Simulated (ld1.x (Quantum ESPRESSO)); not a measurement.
# An ultrasoft potential for gallium, from input to tests

Do these settings give a usable potential? It is generated, then checked for transferability, scattering, ghosts and hardness.

Program: ld1.x (Quantum ESPRESSO) 7.5. Reference atom: LDA (PW92), scalar-relativistic, spherical and spin-unpolarised. All values are calculated.

15 further runs of the same task are left out: 4 that didn't finish, 11 set aside as unsound or not needed.

## 1. The design

The settings as typed:

| Property | Result |
| --- | --- |
| element | gallium (Ga, Z = 31) |
| type | ultrasoft |
| frozen core | [Ar] |
| valence charge | 13 |
| reference configuration | 3d10 4s2 4p0 (charge +1) |
| partial waves | 4s (bound): rcut 1.40, rcutus 1.75 bohr; 4s channel at 1.6 Ry: rcut 1.40, rcutus 1.75 bohr; 4p (bound, empty): rcut 1.30, rcutus 1.65 bohr; 4p channel at 2.65 Ry: rcut 1.30, rcutus 1.65 bohr; 3d (bound): rcut 0.90, rcutus 1.00 bohr; 3d channel at 0.25 Ry: rcut 0.90, rcutus 1.00 bohr |
| local potential | all-electron potential smoothed inside 0.90 bohr (lloc = -1) |
| core correction | Bessel-smoothed model core inside 0.80 bohr |
| augmentation charge | built from norm-conserving waves at rcut, not smoothed further |

An earlier all-electron run gives the scale for the radii.

All-electron outer shells of the reference configuration (LDA (PW92), scalar-relativistic, ld1.x):

| shell | level (eV) | outermost node (bohr) | outermost maximum (bohr) |
| --- | --- | --- | --- |
| 3s | -155.80 | 0.27 | 0.56 |
| 3p | -107.03 | 0.24 | 0.56 |
| 3d | -27.76 | – | 0.53 |
| 4s | -16.65 | 0.81 | 1.85 |
| 4p | -9.30 | 0.87 | 2.29 |

## 2. The generation run

Ga.in

```
 &input
   title='Ga', zed=31., rel=1, dft='PW', iswitch=3,
   config='[Ar] 3d10 4s2 4p0',
   nld=3, rlderiv=1.90, eminld=-4.0, emaxld=5.0, deld=0.02
 /
 &inputp
   pseudotype=3, tm=.true., lloc=-1, rcloc=0.90,
   nlcc=.true., new_core_ps=.true., rcore=0.80,
   file_pseudopw='Ga.UPF', file_wfcaegen='ae.wfc', file_wfcncgen='nc.wfc', file_beta='beta', file_chi='chi', file_wfcusgen='us.wfc'
 /
6
4S  1  0   2.00   0.00  1.40  1.75  0.0
4S  1  0   0.00   1.60  1.40  1.75  0.0
4P  2  1   0.00   0.00  1.30  1.65  0.0
4P  2  1   0.00   2.65  1.30  1.65  0.0
3D  3  2  10.00   0.00  0.90  1.00  0.0
3D  3  2   0.00   0.25  0.90  1.00  0.0
 &test
   configts(1)='3d10 4s2 4p0'
 /
```

Run with:

```bash
$ ld1.x < Ga.in > Ga.out
```

The output, Ga.out (without the banner and most projector matrices):

```text
     Program LD1 v.7.5
     --------------------------- All-electron run ----------------------------

     Ga
     scalar relativistic calculation

     atomic number is 31.00
     dft =PW   lsd =0 sic =0 latt =0  beta=0.20 tr2=1.0E-14
     Exchange-correlation= PW
                           (   1   4   0   0   0   0   0)
     mesh =1205 r(mesh) = 101.09016 a.u. xmin = -7.00 dx = 0.01250
     1 Ry =  13.60569312 eV, c = 137.03599908

     n l     nl                  e(Ry)          e(Ha)          e(eV)
     1 0     1S 1( 2.00)      -751.0907      -375.5453    -10219.1091
     2 0     2S 1( 2.00)       -93.2264       -46.6132     -1268.4104
     2 1     2P 1( 6.00)       -81.3314       -40.6657     -1106.5699
     3 0     3S 1( 2.00)       -11.4514        -5.7257      -155.8045
     3 1     3P 1( 6.00)        -7.8667        -3.9333      -107.0313
     3 2     3D 1(10.00)        -2.0401        -1.0200       -27.7569
     4 0     4S 1( 2.00)        -1.2240        -0.6120       -16.6536
     4 1     4P 1( 0.00)        -0.6835        -0.3417        -9.2991

     final scf error:  7.2E-15 reached in  32 iterations

     Etot =   -3881.811222 Ry,   -1940.905611 Ha,  -52814.732244 eV

     Ekin =    3946.310091 Ry,    1973.155045 Ha,   53692.284061 eV
     Encl =   -9342.519490 Ry,   -4671.259745 Ha, -127111.453170 eV
     Eh   =    1659.228934 Ry,     829.614467 Ha,   22574.959703 eV
     Exc  =    -144.830757 Ry,     -72.415379 Ha,   -1970.522838 eV

     normalization and overlap integrals

     s(1S/1S) =  1.000000  <r> =   0.0487  <r2> =    0.0032  r(max) =   0.0319
     s(2S/2S) =  1.000000  <r> =   0.2182  <r2> =    0.0562  r(max) =   0.1833
     s(2P/2P) =  1.000000  <r> =   0.1909  <r2> =    0.0447  r(max) =   0.1464
     s(3S/3S) =  1.000000  <r> =   0.6531  <r2> =    0.4929  r(max) =   0.5647
     s(3P/3P) =  1.000000  <r> =   0.6800  <r2> =    0.5460  r(max) =   0.5647
     s(3D/3D) =  1.000000  <r> =   0.8080  <r2> =    0.8540  r(max) =   0.5305
     s(4S/4S) =  1.000000  <r> =   2.2035  <r2> =    5.5762  r(max) =   1.8515
     s(4P/4P) =  1.000000  <r> =   2.8134  <r2> =    9.1914  r(max) =   2.2899

     ------------------------ End of All-electron run ------------------------

     --------------------- Generating US pseudopotential ---------------------

      Generating local potential from pseudized AE potential:
      Matching radius rcloc =   0.9000

      Local pseudo, rcloc= 0.897 Estimated cut-off energy=    30.38 Ry

      Computing core charge for nlcc:

       r > 0.80 : true rho core
      Core charge pseudized with two Bessel functions
      Integrated core pseudo-charge :  10.49

      Wfc   4S  rcut= 1.406  Using Troullier-Martins method
      Wfc-us  4S rcutus= 1.761  Estimated cut-off energy=    14.10 Ry

      Wfc   4S  rcut= 1.406  Using Troullier-Martins method
      Wfc-us  4S rcutus= 1.761  Estimated cut-off energy=    19.17 Ry

      Wfc   4P  rcut= 1.305  Using Troullier-Martins method
      Wfc-us  4P rcutus= 1.634  Estimated cut-off energy=    26.22 Ry

      Wfc   4P  rcut= 1.305  Using Troullier-Martins method
      Wfc-us  4P rcutus= 1.634  Estimated cut-off energy=    30.92 Ry

      Wfc   3D  rcut= 0.897  Using Troullier-Martins method
      Wfc-us  3D rcutus= 0.991  Estimated cut-off energy=   117.53 Ry

      Wfc   3D  rcut= 0.897  Using Troullier-Martins method
      Wfc-us  3D rcutus= 0.991  Estimated cut-off energy=   138.87 Ry

     ------------------- End of pseudopotential generation -------------------

     [... the all-electron block is printed once more ...]


     Computing logarithmic derivative in   1.91034
     Computing logarithmic derivative in   1.91034
     Computing the partial wave expansion
     R is outside the sphere for l=    0 j= 0.00
     R is outside the sphere for l=    0 j= 0.00
     R is outside the sphere for l=    1 j= 0.00
     R is outside the sphere for l=    1 j= 0.00
     R is outside the sphere for l=    2 j= 0.00
     R is outside the sphere for l=    2 j= 0.00

     ---------------------- Testing the pseudopotential ----------------------

     Ga
     scalar relativistic calculation

     atomic number is 31.00   valence charge is 13.00
     dft =PW   lsd =0 sic =0 latt =0  beta=0.20 tr2=1.0E-14
     mesh =1205 r(mesh) = 101.09016 xmin = -7.00 dx = 0.01250

     n l     nl             e AE (Ry)        e PS (Ry)    De AE-PS (Ry)
     3 2     3D   1(10.00)       -2.04010       -2.04011        0.00001
     1 0     4S   1( 2.00)       -1.22402       -1.22402        0.00000
     2 1     4P   1( 0.00)       -0.68347       -0.68347       -0.00000

     eps = 2.0E-15  iter =  4

     Etot =   -3881.811222 Ry,   -1940.905611 Ha,  -52814.732244 eV
     Etotps =  -181.309407 Ry,     -90.654704 Ha,   -2466.840152 eV

     Ekin =     101.453099 Ry,      50.726549 Ha,    1380.339730 eV
     Encl =    -417.352532 Ry,    -208.676266 Ha,   -5678.370480 eV
     Ehrt =     136.198717 Ry,      68.099358 Ha,    1853.077946 eV
     Ecxc =     -55.031899 Ry,     -27.515950 Ha,    -748.747131 eV
     (Ecc =     -25.328895 Ry,     -12.664448 Ha,    -344.617176 eV)
     Epseu=      53.423209 Ry,      26.711604 Ha,     726.859783 eV

     ---------------------- End of pseudopotential test ----------------------
```

It took 4 s on 1 thread of Intel Xeon Platinum 8488C, shared host. This counts the later configuration tests of the new file too.

All-electron and pseudo partial waves u(r) = r·R(r), from the program's wave files:

| r (bohr) | 3d AE | 3d PS | 4s AE | 4s PS |
| --- | --- | --- | --- | --- |
| 0.088 | 0.1091 | 0.0083 | 0.1026 | 0.0325 |
| 0.175 | 0.4145 | 0.0609 | 0.1880 | 0.0652 |
| 0.262 | 0.7248 | 0.1822 | -0.0067 | 0.0992 |
| 0.350 | 0.9455 | 0.3687 | -0.2144 | 0.1352 |
| 0.438 | 1.0617 | 0.5843 | -0.3234 | 0.1734 |
| 0.525 | 1.0961 | 0.7782 | -0.3298 | 0.2133 |
| 0.612 | 1.0773 | 0.9116 | -0.2639 | 0.2556 |
| 0.700 | 1.0267 | 0.9658 | -0.1549 | 0.3004 |
| 0.788 | 0.9595 | 0.9475 | -0.0270 | 0.3471 |
| 0.875 | 0.8863 | 0.8862 | 0.1022 | 0.3944 |
| 0.962 | 0.8120 | 0.8120 | 0.2250 | 0.4422 |
| 1.050 | 0.7389 | 0.7389 | 0.3374 | 0.4901 |
| 1.138 | 0.6696 | 0.6696 | 0.4354 | 0.5367 |
| 1.225 | 0.6059 | 0.6059 | 0.5174 | 0.5804 |
| 1.312 | 0.5471 | 0.5471 | 0.5848 | 0.6206 |
| 1.400 | 0.4927 | 0.4927 | 0.6390 | 0.6570 |
| 1.487 | 0.4437 | 0.4437 | 0.6801 | 0.6876 |
| 1.575 | 0.3988 | 0.3988 | 0.7103 | 0.7125 |
| 1.662 | 0.3586 | 0.3586 | 0.7300 | 0.7304 |
| 1.750 | 0.3219 | 0.3219 | 0.7413 | 0.7413 |
| 1.838 | 0.2888 | 0.2888 | 0.7450 | 0.7450 |
| 1.925 | 0.2593 | 0.2593 | 0.7423 | 0.7423 |
| 2.012 | 0.2328 | 0.2328 | 0.7342 | 0.7342 |
| 2.100 | 0.2086 | 0.2086 | 0.7216 | 0.7216 |
| 2.188 | 0.1869 | 0.1869 | 0.7052 | 0.7052 |
| 2.275 | 0.1676 | 0.1676 | 0.6861 | 0.6861 |

(Continued in part 2 of 2.)
